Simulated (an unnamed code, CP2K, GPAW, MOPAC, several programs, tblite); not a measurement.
## What each method gives for CuTlS₂ (ordering on zincblende)

An ordered 4-atom cell of CuTlS₂ on the zincblende lattice (P-4m2), relaxed with r2SCAN in the unnamed code, was computed with several methods. The symmetry is P-4m2 (No. 115, tetragonal); a = 3.995 Å, c = 5.596 Å in the conventional setting, 22.33 Å³ an atom. Cu has 4 S at 2.31 Å; S has 2 Cu at 2.31 Å and 2 Tl at 2.59 Å; Tl has 4 S at 2.59 Å. All values are calculated for a non-magnetic cell, which may be hypothetical.

```
Cu S Tl
1.0
     3.99527    0.00000    0.00000
     0.00000    3.99527    0.00000
     0.00000    0.00000    5.59587
Cu S Tl
1 2 1
Direct
  0.00000 0.00000 0.00000
  0.00000 0.50000 0.20589
  0.50000 0.00000 0.79411
  0.50000 0.50000 0.50000
```

Gaps and times are for a single point on this cell; volume and bulk modulus come from each method's own relaxation or energy curve at fixed shape, which is too stiff where a cell has free coordinates or axes. Times are rough, from shared hosts (Arm Neoverse V1), and each method has its own mesh and cell size. A double dagger marks a value from a curve with shape and coordinates held. PM7 (MOPAC): levels, charges or heat of formation failed a check of plausibility, so no values are given. PM7 (MOPAC), GFN1-xTB (tblite), GFN2-xTB (tblite) treat a cluster of cells at its zone centre, which samples few k points: where these miss a band edge, the gap comes out too large for that reason alone. Gaps from k meshes are read at a limited set of points (mesh, symmetry points, PBE's band edges), so each method's own least gap may be somewhat smaller. xTB and the PM methods were fitted mostly to molecules, and can miss a solid's gap by electronvolts. Minimal bases can be far off for gaps. d marks a direct gap, i an indirect one (no mark: not told apart), a dash a value that wasn't computed or didn't pass its checks.

```tsv
method	kind	gap (eV)	own volume (Å³/atom)	bulk modulus (GPa)	atoms computed	processor time
light PBE (260 eV and a coarse mesh)	light plane-wave	0	–	–	4	1.8 s
GFN1-xTB (tblite)	tight binding	0.01	23.64‡	66‡	72	–
GFN2-xTB (tblite)	tight binding	0.03	23.86‡	44‡	72	–
PBE/SZV (CP2K)	small basis	overlap 0.27	23.75‡	71‡	4	–
PBE/single zeta (GPAW)	small basis	overlap 0.20	–	–	4	–
PBE	semilocal	overlap 0.19	23.09	56‡	4	13 s
r2SCAN	semilocal	overlap 0.06	22.33	64‡	4	30 s
PBE/DZVP (CP2K)	small basis	overlap 0.21	23.42‡	54‡	4	–
PM7 (MOPAC)	semi-empirical	–	–	–	72	–
```

Volumes against r2SCAN's: PBE +3.4 %.

With PBE and r2SCAN the bands overlap or touch, or nearly. Semilocal functionals can close a real gap, so this doesn't show a metal; small gaps of other methods may in turn close between the points read or with spin-orbit coupling, and the solid may be a semimetal.

Spin-orbit coupling is left out; in compounds of Pb, Bi, Tl or Hg it can lower a gap by up to about 1 eV, split its edges or invert the bands.
